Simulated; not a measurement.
# Te: structure types compared, part 3 of 4

Which of 2 starting structures gives the lowest energy for Te? Each is relaxed alike.

DFT PBE, scalar-relativistic, plane waves, PAW. The steps go on from the part before.

## Step 7: Rough relaxation on the coarse mesh (candidate B)


Input file input.yaml:

```yaml
crystal:
  lattice:
    - [3.9379424429, 0.0, 0.0]
    - [-1.9689712215, 3.4103581942, 0.0]
    - [0.0, 0.0, 10.82536116]
  atoms:
    - { symbol: Te, position: [0.0, 0.0, 0.0] }
    - { symbol: Te, position: [0.0, 0.0, 0.5] }
    - { symbol: Te, position: [0.3333333333, 0.6666666667, 0.005] }
    - { symbol: Te, position: [0.6666666667, 0.3333333333, 0.505] }
basis:
  ecutwfc: 420
kpoints:
  mp_grid: { grid: [6, 6, 2] }
hamiltonian:
  xc: pbe
scf:
  occupations: { method: gaussian, width: 0.1 }
  lower_state_search: "off"
output:
  forces: true
  stress: true
  eigenvalues: true
relax:
  adjacent_minimum: "off"
  f_tol: 0.04
  max_steps: 70
  cell: { stress_tol: 0.4 }
```

The program printed:

```text
Warning: RAYON_NUM_THREADS=1 ignored (pool sized by the plan → 1); use --threads N
Engine: dft, x86_64-unknown-linux-gnu
Pseudopotentials: kind: paw
Pseudopotential: Te, paw, valence charge 16, recommended cutoff 420 eV (normal), Te.paw
Functional definition: PBE
  parameter kappa = 0.804
  parameter beta = 0.06672455060314922
  exchange = pbe_x(kappa = kappa, mu = beta*pi^2/3)
  correlation = pbe_c(beta = beta)
Crystal: 4 atoms, lattice volume = 145.382 Å³
Basis set: ecut = 420 eV, 2869 PW (Γ), exchange–correlation on 54×54×150 points (8 copies of the dense FFT grid, shifted against one another)
Bands: 39, of which v1, the nominal top of the filled ones, is band 32 counted from 1 (31 counted from 0)
Symmetry: 12 space group operations
Space group: P63mc (ITA 186), of the structure as read, at distance tolerance 5.3e-5 Å
k-points: 14 of 72
Non-local potential: Te, projectors of the file, l = 0: 2, l = 1: 2, l = 2: 2, l = 3: 2
PAW form: soft (Blöchl's): semilocal exchange-correlation on the pseudo side does not see the compensation charge
PAW one-centre angular grid: Te, 590 points (default); XC on 64 Gauss nodes
Initial density: superposition of atomic densities (neutral atoms: chi_scale 0, normalization atom), corrected by the library's trained network
Initial wavefunctions: pseudopotential atomic-orbital guess
Functional: x = pbe(κ = 0.804, μ = 0.2195149727645171), c = pbe(β = 0.06672455060314922)
SCF iter   1: F=—  HF=-27900.578515 eV  |F-HF|=—  |Δ(HF+E_count)|=         —  Δρ=5.06e-3  dr2=3.31e-2  ethr=1.77e-3  ⟨swp⟩=8.9  Hψ=2620  notcnv=0
preconditioner: auto → LDOS  [insulator: Δε(μ)=0.558 eV  Ē_g=10.834 eV  σ=0.100 eV  W_gap=0.55  n_scr=38 (ndim 8)  ℏωp=15.1 eV  f_vac=0.321  D(μ)=7.35/eV (n_scr^D=64)  ε∞_Penn≈2.9  β→1.0]
SCF iter   2: F=—  HF=-27900.597663 eV  |F-HF|=—  |Δ(HF+E_count)|=   1.91e-2  Δρ=1.77e-3  dr2=4.30e-3  ethr=5.17e-5  ⟨swp⟩=2.0  Hψ=1178  notcnv=0  defer=21
SCF iter   3: F=—  HF=-27900.596518 eV  |F-HF|=—  |Δ(HF+E_count)|=   1.14e-3  Δρ=5.16e-4  dr2=2.80e-4  ethr=6.73e-6  ⟨swp⟩=2.0  Hψ=976  notcnv=0  defer=21
SCF iter   4: F=—  HF=-27900.596902 eV  |F-HF|=—  |Δ(HF+E_count)|=   3.84e-4  Δρ=1.82e-4  dr2=4.58e-5  ethr=4.38e-7  ⟨swp⟩=2.0  Hψ=976  notcnv=0  defer=21
SCF iter   5: F=—  HF=-27900.596973 eV  |F-HF|=—  |Δ(HF+E_count)|=   7.10e-5  Δρ=7.33e-5  dr2=7.00e-6  ethr=7.16e-8  ⟨swp⟩=2.0  Hψ=908  notcnv=0  defer=21
SCF iter   6: F=—  HF=-27900.596974 eV  |F-HF|=—  |Δ(HF+E_count)|=   1.29e-6  Δρ=2.45e-5  dr2=7.46e-7  ethr=1.09e-8  ⟨swp⟩=2.0  Hψ=976  notcnv=0  defer=21
SCF iter   7: F=-27900.596974 eV  HF=-27900.596974 eV  |F-HF|=4.11e-9  |Δ(HF+E_count)|=   1.02e-7  Δρ=5.34e-6  dr2=4.22e-8  ethr=1.56e-10  ⟨swp⟩=11.7  Hψ=2535  notcnv=0
SCF 1 converged in 7 iterations: F = -27900.596974 eV  dr2 = 4.22e-8
relax step   1: F+E_penalty+E_count = -27900.59697437 eV  Δ(F+E_penalty+E_count) = +0.000e0 eV  max|allowed force component| = 9.410e-1 eV/Å  Δτ_max = 0.0000 Å  P = +66.111 GPa  Ω = 145.382 Å³  (7 SCF iters, dr2 threshold 1.00e-7 eV, accepted)
Crystal: 4 atoms, lattice volume = 159.901 Å³
Basis set: ecut = 420 eV, 3085 PW (Γ), exchange–correlation on 54×54×150 points (8 copies of the dense FFT grid, shifted against one another)
Initial density: handed on by an earlier stage of this run
Initial wavefunctions: those handed on with the density
iter 1 solved again at ethr=9.38e-5 eV; its pass at ethr=3.10e-3 eV (dr2=6.01e-2 eV) is discarded
SCF iter   1: F=—  HF=-27907.838963 eV  |F-HF|=—  |Δ(HF+E_count)|=         —  Δρ=3.90e-3  dr2=6.05e-2  ethr=9.38e-5  ⟨swp⟩=1.0  Hψ=3185  notcnv=0
preconditioner: auto → LDOS  [insulator: Δε(μ)=0.110 eV  Ē_g=10.362 eV  σ=0.100 eV  W_gap=0.54  n_scr=38 (ndim 8)  ℏωp=14.4 eV  f_vac=0.335  D(μ)=5.18/eV (n_scr^D=38)  ε∞_Penn≈2.9  β→1.0]
SCF iter   2: F=—  HF=-27907.816630 eV  |F-HF|=—  |Δ(HF+E_count)|=   2.23e-2  Δρ=1.26e-3  dr2=2.80e-3  ethr=9.38e-5  ⟨swp⟩=2.1  Hψ=814  notcnv=0
SCF iter   3: F=—  HF=-27907.818022 eV  |F-HF|=—  |Δ(HF+E_count)|=   1.39e-3  Δρ=5.66e-4  dr2=7.55e-4  ethr=4.38e-6  ⟨swp⟩=2.0  Hψ=998  notcnv=0
SCF iter   4: F=—  HF=-27907.817962 eV  |F-HF|=—  |Δ(HF+E_count)|=   5.99e-5  Δρ=2.91e-4  dr2=1.36e-4  ethr=1.18e-6  ⟨swp⟩=2.0  Hψ=998  notcnv=0
SCF iter   5: F=—  HF=-27907.817974 eV  |F-HF|=—  |Δ(HF+E_count)|=   1.22e-5  Δρ=7.15e-5  dr2=8.22e-6  ethr=2.12e-7  ⟨swp⟩=2.0  Hψ=998  notcnv=0
SCF iter   6: F=—  HF=-27907.817976 eV  |F-HF|=—  |Δ(HF+E_count)|=   2.17e-6  Δρ=1.71e-5  dr2=4.34e-7  ethr=1.28e-8  ⟨swp⟩=2.0  Hψ=998  notcnv=0
SCF iter   7: F=-27907.817977 eV  HF=-27907.817977 eV  |F-HF|=5.80e-8  |Δ(HF+E_count)|=   8.06e-7  Δρ=3.71e-6  dr2=1.69e-8  ethr=6.25e-10  ⟨swp⟩=7.9  Hψ=2319  notcnv=0
SCF 2 converged in 7 iterations: F = -27907.817977 eV  dr2 = 1.69e-8
relax step   2: F+E_penalty+E_count = -27907.81797733 eV  Δ(F+E_penalty+E_count) = -7.221e0 eV  max|allowed force component| = 1.005e0 eV/Å  Δτ_max = 0.0128 Å  P = +41.240 GPa  Ω = 159.901 Å³  energy of the carried Pulay correction = -3.606e-3 eV  (7 SCF iters, dr2 threshold 4.00e-7 eV, accepted)
Crystal: 4 atoms, lattice volume = 175.468 Å³
Basis set: ecut = 420 eV, 3439 PW (Γ), exchange–correlation on 54×54×150 points (8 copies of the dense FFT grid, shifted against one another)
iter 1 solved again at ethr=6.11e-5 eV; its pass at ethr=3.10e-3 eV (dr2=3.91e-2 eV) is discarded
SCF iter   1: F=—  HF=-27912.734587 eV  |F-HF|=—  |Δ(HF+E_count)|=         —  Δρ=3.09e-3  dr2=3.94e-2  ethr=6.11e-5  ⟨swp⟩=1.1  Hψ=3202  notcnv=0
preconditioner: auto → LDOS  [insulator: Δε(μ)=0.221 eV  Ē_g=9.861 eV  σ=0.100 eV  W_gap=0.79  n_scr=36 (ndim 8)  ℏωp=13.7 eV  f_vac=0.335  D(μ)=2.62/eV (n_scr^D=4)  ε∞_Penn≈2.9  β→1.0]
SCF iter   2: F=—  HF=-27912.721327 eV  |F-HF|=—  |Δ(HF+E_count)|=   1.33e-2  Δρ=9.59e-4  dr2=1.45e-3  ethr=6.11e-5  ⟨swp⟩=2.9  Hψ=1087  notcnv=0
SCF iter   3: F=—  HF=-27912.721632 eV  |F-HF|=—  |Δ(HF+E_count)|=   3.05e-4  Δρ=2.92e-4  dr2=2.39e-4  ethr=2.27e-6  ⟨swp⟩=2.0  Hψ=998  notcnv=0
SCF iter   4: F=—  HF=-27912.721583 eV  |F-HF|=—  |Δ(HF+E_count)|=   4.90e-5  Δρ=9.94e-5  dr2=2.44e-5  ethr=3.74e-7  ⟨swp⟩=2.0  Hψ=998  notcnv=0
SCF iter   5: F=—  HF=-27912.721590 eV  |F-HF|=—  |Δ(HF+E_count)|=   7.49e-6  Δρ=2.09e-5  dr2=1.37e-6  ethr=3.81e-8  ⟨swp⟩=2.0  Hψ=715  notcnv=0
SCF iter   6: F=-27912.721591 eV  HF=-27912.721591 eV  |F-HF|=1.35e-10  |Δ(HF+E_count)|=   1.46e-6  Δρ=6.41e-6  dr2=8.29e-8  ethr=6.25e-10  ⟨swp⟩=8.1  Hψ=2372  notcnv=0
SCF 3 converged in 6 iterations: F = -27912.721591 eV  dr2 = 8.29e-8
relax step   3: F+E_penalty+E_count = -27912.72159148 eV  Δ(F+E_penalty+E_count) = -4.904e0 eV  max|allowed force component| = 1.495e0 eV/Å  Δτ_max = 0.0488 Å  P = +24.138 GPa  Ω = 175.468 Å³  energy of the carried Pulay correction = -6.937e-3 eV  (6 SCF iters, dr2 threshold 4.00e-7 eV, accepted)
[... from here on, the SCF cycles and remarks between the steps are left out ...]
relax step   4: F+E_penalty+E_count = -27916.42726406 eV  Δ(F+E_penalty+E_count) = -3.706e0 eV  max|allowed force component| = 1.992e0 eV/Å  Δτ_max = 0.1484 Å  P = +11.803 GPa  Ω = 191.651 Å³  energy of the carried Pulay correction = -9.937e-3 eV  (6 SCF iters, dr2 threshold 4.00e-7 eV, accepted)
relax step   5: F+E_penalty+E_count = -27918.28732593 eV  Δ(F+E_penalty+E_count) = -1.860e0 eV  max|allowed force component| = 3.656e-1 eV/Å  Δτ_max = 0.1953 Å  P = +3.023 GPa  Ω = 205.050 Å³  energy of the carried Pulay correction = -1.213e-2 eV  (6 SCF iters, dr2 threshold 4.00e-7 eV, accepted)
relax step   6: F+E_penalty+E_count = -27918.32656329 eV  Δ(F+E_penalty+E_count) = -3.924e-2 eV  max|allowed force component| = 5.531e-1 eV/Å  Δτ_max = 0.0536 Å  P = -2.517 GPa  Ω = 221.211 Å³  energy of the carried Pulay correction = -1.449e-2 eV  (6 SCF iters, dr2 threshold 4.00e-7 eV, accepted)
relax step   7: F+E_penalty+E_count = -27918.44304569 eV  Δ(F+E_penalty+E_count) = -1.165e-1 eV  max|allowed force component| = 1.232e-1 eV/Å  Δτ_max = 0.0316 Å  P = -0.234 GPa  Ω = 213.618 Å³  energy of the carried Pulay correction = -1.342e-2 eV  (5 SCF iters, dr2 threshold 4.00e-7 eV, accepted)
relax step   8: F+E_penalty+E_count = -27918.40791685 eV  Δ(F+E_penalty+E_count) = +3.513e-2 eV  max|allowed force component| = 4.114e-1 eV/Å  Δτ_max = 0.0644 Å  P = -0.688 GPa  Ω = 209.028 Å³  energy of the carried Pulay correction = -1.274e-2 eV  (5 SCF iters, dr2 threshold 4.00e-7 eV, rejected (line search))
relax step   9: F+E_penalty+E_count = -27918.46289228 eV  Δ(F+E_penalty+E_count) = -1.985e-2 eV  max|allowed force component| = 4.836e-2 eV/Å  Δτ_max = 0.0123 Å  P = -0.096 GPa  Ω = 209.449 Å³  energy of the carried Pulay correction = -1.280e-2 eV  (8 SCF iters, accepted)
relax step  10: F+E_penalty+E_count = -27918.47812340 eV  Δ(F+E_penalty+E_count) = -1.523e-2 eV  max|allowed force component| = 5.463e-2 eV/Å  Δτ_max = 0.0096 Å  P = -0.148 GPa  Ω = 204.696 Å³  energy of the carried Pulay correction = -1.208e-2 eV  (5 SCF iters, dr2 threshold 1.46e-7 eV, accepted)
relax step  11: F+E_penalty+E_count = -27918.50053392 eV  Δ(F+E_penalty+E_count) = -2.241e-2 eV  max|allowed force component| = 4.249e-2 eV/Å  Δτ_max = 0.0208 Å  P = -0.129 GPa  Ω = 196.931 Å³  energy of the carried Pulay correction = -1.083e-2 eV  (5 SCF iters, dr2 threshold 1.86e-7 eV, accepted)
relax step  12: F+E_penalty+E_count = -27918.52579396 eV  Δ(F+E_penalty+E_count) = -2.526e-2 eV  max|allowed force component| = 4.127e-2 eV/Å  Δτ_max = 0.0293 Å  P = -0.069 GPa  Ω = 186.479 Å³  energy of the carried Pulay correction = -9.023e-3 eV  (5 SCF iters, dr2 threshold 1.13e-7 eV, accepted)
relax step  13: F+E_penalty+E_count = -27918.53710531 eV  Δ(F+E_penalty+E_count) = -1.131e-2 eV  max|allowed force component| = 4.242e-2 eV/Å  Δτ_max = 0.0327 Å  P = +0.049 GPa  Ω = 175.988 Å³  energy of the carried Pulay correction = -7.041e-3 eV  (5 SCF iters, dr2 threshold 1.06e-7 eV, accepted)
relax step  14: F+E_penalty+E_count = -27918.47475980 eV  Δ(F+E_penalty+E_count) = +6.235e-2 eV  max|allowed force component| = 2.013e-1 eV/Å  Δτ_max = 0.0483 Å  P = +1.072 GPa  Ω = 176.251 Å³  energy of the carried Pulay correction = -7.092e-3 eV  (6 SCF iters, dr2 threshold 1.12e-7 eV, rejected (line search))
relax step  15: F+E_penalty+E_count = -27918.53751050 eV  Δ(F+E_penalty+E_count) = -4.052e-4 eV  max|allowed force component| = 1.997e-2 eV/Å  Δτ_max = 0.0059 Å  P = -0.059 GPa  Ω = 177.293 Å³  energy of the carried Pulay correction = -7.297e-3 eV  (8 SCF iters, accepted)
relax step  16: F+E_penalty+E_count = -27918.70202263 eV  Δ(F+E_penalty+E_count) = -1.645e-1 eV  max|allowed force component| = 2.023e-2 eV/Å  Δτ_max = 0.0000 Å  P = +1.517 GPa  Ω = 177.293 Å³  stress off target by 2.25e0 GPa  SCF on the basis re-selected at this cell (its energy is not comparable with the rows above)  (6 SCF iters)
relax step  17: F+E_penalty+E_count = -27918.75913945 eV  Δ(F+E_penalty+E_count) = -5.712e-2 eV  max|allowed force component| = 3.724e-2 eV/Å  Δτ_max = 0.0494 Å  P = +0.473 GPa  Ω = 187.753 Å³  energy of the carried Pulay correction = -1.206e-3 eV  (5 SCF iters, dr2 threshold 4.00e-7 eV, accepted)
relax step  18: F+E_penalty+E_count = -27918.76374158 eV  Δ(F+E_penalty+E_count) = -4.602e-3 eV  max|allowed force component| = 1.673e-2 eV/Å  Δτ_max = 0.0002 Å  P = -0.042 GPa  Ω = 189.997 Å³  energy of the carried Pulay correction = -1.477e-3 eV  (4 SCF iters, dr2 threshold 4.00e-7 eV, accepted)
Basis set: ecut = 420 eV, 3709 PW (Γ), exchange–correlation on 72×72×128 points (8 copies of the dense FFT grid, shifted against one another)
iter 1 solved again at ethr=6.64e-7 eV; its pass at ethr=3.10e-3 eV (dr2=4.25e-4 eV) is discarded
SCF iter   1: F=—  HF=-27918.754846 eV  |F-HF|=—  |Δ(HF+E_count)|=         —  Δρ=3.15e-4  dr2=5.88e-6  ethr=6.64e-7  ⟨swp⟩=3.1  Hψ=3628  notcnv=0
preconditioner: auto → LDOS  [metal: Δε(μ)=0.064 eV  Ē_g=8.352 eV  σ=0.100 eV  W_gap=0.33  n_scr=36 (ndim 8)  ℏωp=13.2 eV  f_vac=0.191  D(μ)=1.28/eV (n_scr^D=2)  β→1.0]
SCF iter   2: F=—  HF=-27918.765078 eV  |F-HF|=—  |Δ(HF+E_count)|=   1.02e-2  Δρ=2.56e-5  dr2=1.61e-6  ethr=9.19e-9  ⟨swp⟩=2.7  Hψ=1026  notcnv=0
SCF iter   3: F=—  HF=-27918.765073 eV  |F-HF|=—  |Δ(HF+E_count)|=   5.40e-6  Δρ=9.60e-6  dr2=2.09e-7  ethr=2.52e-9  ⟨swp⟩=2.0  Hψ=942  notcnv=0
SCF iter   4: F=—  HF=-27918.765079 eV  |F-HF|=—  |Δ(HF+E_count)|=   5.81e-6  Δρ=4.71e-6  dr2=5.19e-8  ethr=3.27e-10  ⟨swp⟩=2.0  Hψ=992  notcnv=0
SCF iter   5: F=-27918.765079 eV  HF=-27918.765079 eV  |F-HF|=8.42e-9  |Δ(HF+E_count)|=   1.71e-8  Δρ=9.77e-7  dr2=1.97e-9  ethr=4.00e-12  ⟨swp⟩=6.4  Hψ=2745  notcnv=0
SCF 19 converged in 5 iterations: F = -27918.765079 eV  dr2 = 1.97e-9
relax step  19: F+E_penalty+E_count = -27918.76507862 eV  Δ(F+E_penalty+E_count) = -1.337e-3 eV  max|allowed force component| = 1.681e-2 eV/Å  Δτ_max = 0.0000 Å  P = -0.047 GPa  Ω = 189.997 Å³  stress off target by 7.33e-2 GPa  SCF on the basis re-selected at this cell (its energy is not comparable with the rows above)  (5 SCF iters)
basis re-selected at this cell: Δ(F+E_penalty+E_count) = -1.337e-3 eV, ΔP = -0.004 GPa vs the last step (what re-selecting the basis moved, of the pressure what is left beyond the Pulay correction that the steps carried, after the strain that the cell walked since its last selection, with what the two solves' SCF thresholds leave and, on support functions, any second-order correction that the steps lacked; it is no measure of the basis error at this ecutwfc). The dense FFT grid was sized anew with the basis: this SCF ran on 36×36×64 points, the steps before it on 36×36×60, so part of this shift can come from that change (see relax.cell in the input reference). This SCF's stress stands 7.33e-2 GPa from its target on what of the cell is left free (relax.cell.stress_tol is 4.00e-1 GPa) and its largest allowed force component is 1.68e-2 eV/Å (relax.f_tol is 4.00e-2 eV/Å): within both
SCF converged after 5 iterations
Free energy (F): -27918.765079 eV
Harris-Foulkes:  -27918.765079 eV  (|F-HF|=8.42e-9)
Internal energy: -27918.758662 eV  (E = F + TS)
E sigma→0 (E₀):  -27918.761870 eV
Entropy (-TS):   -0.006417 eV (-1.604 meV/atom)
Fermi energy:    5.098903 eV
--- Per-component energies (eV) ---
  E_band       = -1302.725353
  E_kinetic    = 717.360004
  E_local      = -6780.683116  (includes V_loc(G=0)·N_el)
  E_nonlocal   = -1241.876764
  E_hartree    = 3965.583345
  E_xc         = -493.875692
  E_vxc        = -411.630838  (∫ρ·V_xc dr)
  E_paw        = -18647.503592  (= ΣΔE_a)
  E_vpaw       = -1517.059747  (= ΣTr[D̂ρ^β])
  E_aug_tail   = -0.000709  (compensation charges beyond the density's cutoff)
  E_ewald      = -5437.762137
  E_smearing   = -0.006417  (= −TS)
  E_closure    = 0.000000  (closes the sum)
  Σ components = -27918.765079   (vs F -27918.765079, Δ=0.00e0)
--- Forces (eV/Å), atoms counted from 1 ---
  atom   1  Te     0.00000000     0.00000000     0.01680584
  atom   2  Te    -0.00000000    -0.00000000     0.01680584
  atom   3  Te    -0.00000000    -0.00000000    -0.01682209
  atom   4  Te     0.00000000     0.00000000    -0.01682209
  max |Σ_I F_I| component: 3.25e-5 eV/Å
--- Stress (GPa, compression-positive) ---
       -0.073303       0.000000       0.000000
        0.000000      -0.073303      -0.000000
        0.000000      -0.000000       0.006098
  P = ⅓ Tr σ = -0.0468 GPa (-0.468 kbar)
--- Band table (eV; the first three rows and the last of 14) ---
  k-point 0: bands = ["-32.4206", "-32.4206", "-32.4206", "-32.4206", "-32.3746", "-32.3746", "-32.3746", "-32.3746", "-32.2149", "-32.2149", "-32.2149", "-32.2149", "-32.1850", "-32.1850", "-32.1849", "-32.1849", "-32.1612", "-32.1612", "-32.1215", "-32.1210", "-8.0066", "-7.8604", "-3.8459", "-3.7125", "1.2962", "1.2962", "1.3889", "1.3889", "1.7762", "3.1243", "4.4331", "4.8215", "4.9233", "4.9233", "5.0925", "5.0925", "8.9984", "10.3160", "10.9375"]
  k-point 1: bands = ["-32.4207", "-32.4207", "-32.4207", "-32.4207", "-32.3746", "-32.3746", "-32.3746", "-32.3746", "-32.2149", "-32.2149", "-32.2149", "-32.2149", "-32.1849", "-32.1849", "-32.1849", "-32.1849", "-32.1612", "-32.1612", "-32.1213", "-32.1213", "-7.9355", "-7.9355", "-3.7748", "-3.7748", "1.3421", "1.3421", "1.3421", "1.3421", "2.2749", "2.2749", "4.8183", "4.8183", "5.0028", "5.0028", "5.0028", "5.0028", "9.8450", "9.8450", "11.4632"]
  k-point 2: bands = ["-32.4252", "-32.4252", "-32.4213", "-32.4213", "-32.3728", "-32.3728", "-32.3692", "-32.3692", "-32.2172", "-32.2172", "-32.2153", "-32.2153", "-32.1893", "-32.1893", "-32.1853", "-32.1852", "-32.1562", "-32.1562", "-32.1208", "-32.1204", "-7.8385", "-7.6968", "-4.2310", "-4.1655", "0.9678", "1.0586", "1.1946", "1.4210", "2.6446", "3.4317", "4.0829", "4.2774", "5.1556", "5.3817", "5.4773", "5.5682", "9.3020", "10.0983", "10.5311"]
  k-point 13: bands = ["-32.4433", "-32.4433", "-32.4082", "-32.4082", "-32.3828", "-32.3828", "-32.3473", "-32.3473", "-32.2240", "-32.2240", "-32.2173", "-32.2173", "-32.1991", "-32.1991", "-32.1867", "-32.1867", "-32.1446", "-32.1446", "-32.1185", "-32.1185", "-6.3394", "-6.3394", "-6.3202", "-6.3202", "0.0119", "0.0119", "2.4296", "2.4296", "2.4553", "2.4553", "5.3347", "5.3347", "5.3855", "5.3855", "6.9509", "6.9509", "9.5459", "9.5459", "10.5586"]
--- Relaxed structure (17 steps of the walk, 15 accepted, 2 SCFs on fresh bases) ---
  F+E_penalty+E_count = -27918.76507862 eV   max|allowed force component| = 1.681e-2 eV/Å   (the final SCF, on the basis selected at the relaxed cell)
  cell:  # Å, volume = 189.9967 Å³
    - [4.923094730853061, 3.608904065787319e-11, -3.119278983046682e-17]
    - [-2.4615473654577844, 4.2635251021380185, 1.4048089394938247e-17]
    - [-8.574864168242814e-17, -4.9147231730334796e-18, 9.051885703851095]
  atoms:
    - { symbol: Te, position: [2.17897576184217e-18, -1.8445124596944807e-29, -0.04283713231119436] }
    - { symbol: Te, position: [2.1789757618421608e-18, -1.8443571815927145e-29, 0.45716286768880554] }
    - { symbol: Te, position: [0.3333333333333333, 0.6666666666666667, 0.047837132311194346] }
    - { symbol: Te, position: [0.6666666666666667, 0.33333333333333337, 0.5478371323111945] }
```

Run time: 66 s. Hardware: 1 thread of an x86-64 CPU, shared host; peak memory 0.46 GiB.

Step by step:

```csv
step,E - E(step 1) (eV/cell),largest force component (eV/Å),pressure (GPa),volume (Å³)
1,0.0000,0.9410,66.11,145.38
2,-7.2210,1.0055,41.24,159.90
3,-12.1246,1.4946,24.14,175.47
4,-15.8303,1.9921,11.80,191.65
5,-17.6904,0.3656,3.02,205.05
6,-17.7296,0.5531,-2.52,221.21
7,-17.8461,0.1232,-0.23,213.62
8,-17.8109,0.4114,-0.69,209.03
9,-17.8659,0.0484,-0.10,209.45
10,-17.8811,0.0546,-0.15,204.70
11,-17.9036,0.0425,-0.13,196.93
12,-17.9288,0.0413,-0.07,186.48
13,-17.9401,0.0424,0.05,175.99
14,-17.8778,0.2013,1.07,176.25
15,-17.9405,0.0200,-0.06,177.29
16,-18.1050,0.0202,1.52,177.29
17,-18.1622,0.0372,0.47,187.75
18,-18.1668,0.0167,-0.04,190.00
19,-18.1681,0.0168,-0.05,190.00
```

Step 1 is the start. Steps 16, 19 each repeat the geometry before them on a plane-wave basis chosen anew, so the energy can jump there without any move. The walk judges its steps with a correction for the finite basis (Pulay term) that this column leaves out, so accepted steps can climb here and lower ones be refused.

|  | before | after | change |
| --- | --- | --- | --- |
| a (Å) | 3.938 | 4.923 | +25.0 % |
| b (Å) | 3.938 | 4.923 | +25.0 % |
| c (Å) | 10.825 | 9.052 | -16.4 % |
| volume (Å³/atom) | 36.35 | 47.50 | +30.7 % |
| shortest distance (Å) | 2.274 | 2.958 | +30.1 % |
| space group (0.01 Å) | P6_3mc | P6_3mc | same |

The end holds layers, chains or molecules that no bond joins, and this functional has no dispersion term, so the space between them comes out too large.

The run keeps the 12 symmetry operations of the start, so it could not have lowered the symmetry.

(Continued in part 4 of 4.)
